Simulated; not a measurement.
# GaH₃+ (doublet): trial inputs and their diagnosis at distance Ga1–H3 = 1.532 Å

3 inputs are run for GaH₃+ (doublet) as typed; the log has to tell whether the result can be used and what must change.

The runs use an electronic-structure code, Gaussian basis; the settings change from run to run.

21 further runs of the same task are left out: 10 for a known fault of the program, 6 that didn't finish, 5 set aside as unsound or not needed.

**1. What is computed**

The geometry derives from a PBE0/def2-TZVP stationary point (not a proven minimum). One bond is set to the value named and the two fragments are kept rigid. No spin-orbit coupling is included. 

4 atoms, charge 1, spin multiplicity 2.

Atoms are counted from 1 here; the program's logs count them from 0.

Bond lengths: Ga1–H3 1.532 Å, Ga1–H4 1.532 Å. Angles: H3–Ga1–H4 170.9°.

Coordinates:

```
Ga    0.0000    0.0253    0.0000
H     0.0000   -2.0473    0.0000
H     0.0000    0.1474   -1.5272
H     0.0000    0.1474    1.5272
```

**2. Attempt 1**

The input, in.yaml:

```yaml
crystal:
  periodic: [false, false, false]
  atoms:
    - {symbol: Ga, position_ang: [0.000000, 0.025333, 0.000000]}
    - {symbol: H, position_ang: [0.000000, -2.047258, 0.000000]}
    - {symbol: H, position_ang: [0.000000, 0.147438, -1.527170]}
    - {symbol: H, position_ang: [0.000000, 0.147438, 1.527170]}
basis:
  gaussian: {orbitals: cc-pVDZ}
total_charge: 1
magnetization: {spin_polarized: false, initial_magnetization: 2}
hamiltonian: {xc: {name: B3LYP}}
correlation: {method: ccsd_t, electrons: outside_noble_gas}
```

Launch:

```
> dft run in.yaml --threads 1 --pin off --events-out ev --progress --plain --max-ram 2393MiB
```

The program printed:

```text
Error: a molecule whose nuclei and cores have a total charge of 34 cannot have a net charge of 1 together with 2 unpaired electrons
```

Run time: 0.03 s. Hardware: 1 thread of Arm Neoverse V1, shared host.

What is wrong: The run was refused. The number of unpaired electrons doesn't fit the electron count. Fix: make charge and initial_magnetization agree.

**3. Attempt 2**

The input, in.yaml:

```yaml
crystal:
  periodic: [false, false, false]
  atoms:
    - {symbol: Ga, position_ang: [0.000000, 0.025333, 0.000000]}
    - {symbol: H, position_ang: [0.000000, -2.047258, 0.000000]}
    - {symbol: H, position_ang: [0.000000, 0.147438, -1.527170]}
    - {symbol: H, position_ang: [0.000000, 0.147438, 1.527170]}
basis:
  gaussian: {orbitals: cc-pVDZ}
total_charge: 1
magnetization: {spin_polarized: false, initial_magnetization: 1}
hamiltonian: {pseudopotentials: {relativity: scalar}}
correlation: {method: sc_nevpt2, electrons: all}
scf: {lower_state_search: off}
output: {forces: true}
```

The command is unchanged.

The program printed:

```text
Error: this correlation method needs an active space: name one as the reference
```

It took 0.03 s on 1 thread of Arm Neoverse V1, shared host.

**Diagnosis.** The run was refused. This method needs an active space and has none. To mend it, add an active_space block.

**4. Attempt 3**

The input, in.yaml:

```yaml
crystal:
  periodic: [false, false, false]
  atoms:
    - {symbol: Ga, position_ang: [0.000000, 0.025333, 0.000000]}
    - {symbol: H, position_ang: [0.000000, -2.047258, 0.000000]}
    - {symbol: H, position_ang: [0.000000, 0.147438, -1.527170]}
    - {symbol: H, position_ang: [0.000000, 0.147438, 1.527170]}
basis:
  gaussian: {orbitals: aug-cc-pVDZ}
total_charge: 1
magnetization: {spin_polarized: false, initial_magnetization: 1}
correlation: {active_space: {window: {electrons: 3, orbitals: 3}, places: [1, 2]}}
scf: {lower_state_search: off}
```

The command is unchanged.

The program printed:

```text
Error: invalid value for `correlation.active_space`: name one of window, places and ras
```

It took 0.03 s on 1 thread of Arm Neoverse V1, shared host.

**Diagnosis.** The run was refused. The active space is defined twice. Fix: keep one definition.

**5. Summary**

```
attempt                    level    ended                                                            cause    time
      1          CCSD(T)/cc-pVDZ  refused  the number of unpaired electrons doesn't fit the electron count  0.03 s
      2      'sc_nevpt2'/cc-pVDZ  refused                   this method needs an active space and has none  0.03 s
      3  CASSCF(3,3)/aug-cc-pVDZ  refused                                the active space is defined twice  0.03 s
```

3 refused.
